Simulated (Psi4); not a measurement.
# TPSS-D4/6-31G (density fitting) run of CH5BClNO (SMILES NB(Cl)CO)

Wanted: a geometry optimisation of CH5BClNO. The job is set up through an ASE script.

The results are computed with Psi4 1.11.

### 1 The molecule

CH5BClNO: 10 atoms, total charge 0, spin state singlet. SMILES: `NB(Cl)CO`. The shape is that of a PBE0-D4/def2-TZVP optimisation. This is a higher conformer, about 10 kJ/mol above the lowest found by a separate search. The run starts from this shape.

Bond lengths: N1–B2 1.386 Å, B2–Cl3 1.784 Å, B2–C4 1.577 Å, C4–O5 1.413 Å, N1–H6 1.005 Å, N1–H7 1.006 Å, C4–H8 1.096 Å, C4–H9 1.105 Å, O5–H10 0.962 Å. Some angles: N1–B2–Cl3 118.3°, N1–B2–C4 123.5°, Cl3–B2–C4 118.2°, B2–C4–O5 116.0°, B2–N1–H6 123.2°, B2–N1–H7 122.4°, B2–C4–H8 109.8°, B2–C4–H9 107.4°, O5–C4–H8 107.3°, O5–C4–H9 110.4°.

### 2 A geometry optimisation at TPSS-D4/6-31G (density fitting)

The input, ch5bclno_ase.py:

```python
import numpy as np
from ase.calculators.psi4 import Psi4
from ase import Atoms
from ase.optimize import BFGSLineSearch

atoms = Atoms(['N', 'B', 'Cl', 'C', 'O', 'H', 'H', 'H', 'H', 'H'], positions=[
    [-1.481300, 0.770100, 0.263800],
    [-0.131200, 0.458300, 0.272600],
    [0.978400, 1.531400, 1.166200],
    [0.484800, -0.764800, -0.509200],
    [1.724500, -1.243900, -0.030200],
    [-1.860400, 1.585400, 0.713900],
    [-2.164100, 0.196600, -0.201200],
    [-0.217400, -1.606600, -0.495200],
    [0.570000, -0.469000, -1.570200],
    [2.179800, -0.508700, 0.392200],
])
calc = Psi4(atoms=atoms, method='tpss-d4', basis='6-31G', memory='1600MB', num_threads=1, charge=0, multiplicity=1, label='calc')
atoms.calc = calc

opt = BFGSLineSearch(atoms)
done = opt.run(fmax=0.05, steps=40)
print('converged:', done)
for s, p in zip(atoms.symbols, atoms.positions):
    print(f'{s:2s} {p[0]:12.6f} {p[1]:12.6f} {p[2]:12.6f}')
```

Command:

```bash
$ python ch5bclno_ase.py
```

calc.dat:

```text
[...]
  Running in c1 symmetry.
[...]
  Nuclear repulsion =  204.584297991422233
[...]
  Multiplicity = 1
[...]
  Nalpha       = 24
  Nbeta        = 24
[...]
    Number of basis functions: 59
[...]
   @DF-RKS iter   1:  -655.79803457460889   -1.49247e-01   1.58021e-02 ADIIS/DIIS
[...]
   @DF-RKS iter  12:  -656.18970368750740   -1.93268e-12   2.77125e-09 DIIS
[...]
    Orbital Energies [Eh]
    ---------------------
    Doubly Occupied:
       1A   -100.972854     2A    -18.887501     3A    -14.143474
       4A    -10.031925     5A     -9.228580     6A     -7.007018
       7A     -6.999397     8A     -6.998680     9A     -6.652810
      10A     -0.929526    11A     -0.841497    12A     -0.761652
      13A     -0.634876    14A     -0.497377    15A     -0.494373
      16A     -0.437296    17A     -0.400898    18A     -0.385064
      19A     -0.339270    20A     -0.310513    21A     -0.277749
      22A     -0.268642    23A     -0.261435    24A     -0.205406
[...]
  @DF-RKS Final Energy:  -656.18970368750740
   => Energetics <=
    Nuclear Repulsion Energy =            204.5842979914222326
    One-Electron Energy =               -1307.8998853935509032
    Two-Electron Energy =                 502.3360011738731146
    DFT Exchange-Correlation Energy =     -55.2005474650938623
    Empirical Dispersion Energy =          -0.0095699941580402
    VV10 Nonlocal Energy =                  0.0000000000000000
    Total Energy =                       -656.1897036875074036
[...]
 Multipole Moments:
 ------------------------------------------------------------------------------------
     Multipole            Electronic (a.u.)      Nuclear  (a.u.)        Total (a.u.)
 ------------------------------------------------------------------------------------
 L = 1.  Multiply by 2.5417464519 to convert [e a0] to [Debye]
 Dipole X            :          1.8746550           -3.3757509           -1.5010959
 Dipole Y            :          4.3120499           -3.8880972            0.4239527
 Dipole Z            :          3.2139234           -3.6799040           -0.4659805
 Magnitude           :                                                    1.6279321
[...]
  -Total Gradient:
     Atom            X                  Y                   Z
    ------   -----------------  -----------------  -----------------
       1       -0.000285801841    -0.000060374384     0.000152064402
       2        0.000064329141    -0.000164573190     0.000035591689
       3       -0.000379793747     0.000114373409     0.000229265064
       4       -0.000051188797    -0.000346561522     0.000112448081
       5        0.000199776543     0.000014040347     0.000054804776
       6        0.000523537111    -0.000002594004     0.000000013613
       7        0.000049553458     0.000309600769    -0.000310669580
       8        0.000187191140     0.000088534768    -0.000190965058
       9       -0.000419228235    -0.000251917511     0.000009655394
      10        0.000041774081     0.000275024522    -0.000095316043
[...]
```

On the terminal:

```text
Step[ FC]     Time          Energy          fmax
BFGSLineSearch:    0[  0] hh:mm:ss   -17855.697052       1.5858
BFGSLineSearch:    1[  2] hh:mm:ss   -17855.791308       0.5861
BFGSLineSearch:    2[  4] hh:mm:ss   -17855.812399       0.4044
BFGSLineSearch:    3[  6] hh:mm:ss   -17855.818353       0.1638
BFGSLineSearch:    4[  8] hh:mm:ss   -17855.820104       0.1967
BFGSLineSearch:    5[ 10] hh:mm:ss   -17855.823346       0.1517
BFGSLineSearch:    6[ 12] hh:mm:ss   -17855.824715       0.1087
BFGSLineSearch:    7[ 14] hh:mm:ss   -17855.825560       0.1526
BFGSLineSearch:    8[ 16] hh:mm:ss   -17855.826356       0.0990
BFGSLineSearch:    9[ 18] hh:mm:ss   -17855.826876       0.0806
BFGSLineSearch:   10[ 19] hh:mm:ss   -17855.827896       0.1120
BFGSLineSearch:   11[ 21] hh:mm:ss   -17855.828311       0.0920
BFGSLineSearch:   12[ 22] hh:mm:ss   -17855.829523       0.0625
BFGSLineSearch:   13[ 23] hh:mm:ss   -17855.830231       0.0520
BFGSLineSearch:   14[ 25] hh:mm:ss   -17855.830758       0.0636
BFGSLineSearch:   15[ 26] hh:mm:ss   -17855.831332       0.0269
converged: True
N     -1.517953     0.780250     0.277744
B     -0.160982     0.449578     0.256447
Cl     0.987773     1.590959     1.163367
C      0.471872    -0.766850    -0.531802
O      1.722495    -1.292624     0.049826
H     -1.875130     1.600996     0.757228
H     -2.225371     0.219317    -0.187030
H     -0.211176    -1.626502    -0.549583
H      0.635467    -0.479672    -1.589915
H      2.263022    -0.521507     0.354018
```

It took 7.7 min on 1 thread of Intel Xeon 6975P-C (Granite Rapids), shared host; peak memory 2.4 GiB.


```csv
step,energy from the first frame kept (eV),largest force (eV/Å)
0,0.0000,1.5858
2,-0.0943,0.5861
4,-0.1153,0.4044
6,-0.1213,0.1639
8,-0.1231,0.1967
10,-0.1263,0.1517
12,-0.1277,0.1087
14,-0.1285,0.1526
16,-0.1293,0.0990
18,-0.1298,0.0806
20,-0.1286,0.4880
22,-0.1325,0.0625
24,-0.1335,0.1037
26,-0.1343,0.0269
```

After the run. Bond lengths: N1–B2 1.397 Å, B2–Cl3 1.856 Å, B2–C4 1.582 Å, C4–O5 1.476 Å, N1–H6 1.015 Å, N1–H7 1.015 Å, C4–H8 1.098 Å, C4–H9 1.109 Å, O5–H10 0.990 Å. Some angles: N1–B2–Cl3 116.6°, N1–B2–C4 125.3°, Cl3–B2–C4 118.0°, B2–C4–O5 114.6°, B2–N1–H6 122.7°, B2–N1–H7 122.6°, B2–C4–H8 111.2°, B2–C4–H9 109.6°, O5–C4–H8 104.7°, O5–C4–H9 110.1°.

### 3 Results

At TPSS-D4/6-31G (density fitting):

| quantity | value |
| --- | --- |
| total energy at the end | -656.18970 Eh |
| dipole moment | 4.14 D |
| HOMO energy | -5.59 eV |
| LUMO energy | -0.53 eV |
| HOMO–LUMO gap | 5.06 eV |
| dispersion energy | -25.13 kJ/mol |

At the final geometry: Bond lengths: N1–B2 1.397 Å, B2–Cl3 1.856 Å, B2–C4 1.582 Å, C4–O5 1.476 Å, N1–H6 1.015 Å, N1–H7 1.015 Å, C4–H8 1.098 Å, C4–H9 1.109 Å, O5–H10 0.990 Å. Some angles: N1–B2–Cl3 116.6°, N1–B2–C4 125.3°, Cl3–B2–C4 118.0°, B2–C4–O5 114.6°, B2–N1–H6 122.7°, B2–N1–H7 122.6°, B2–C4–H8 111.2°, B2–C4–H9 109.6°, O5–C4–H8 104.7°, O5–C4–H9 110.1°. 
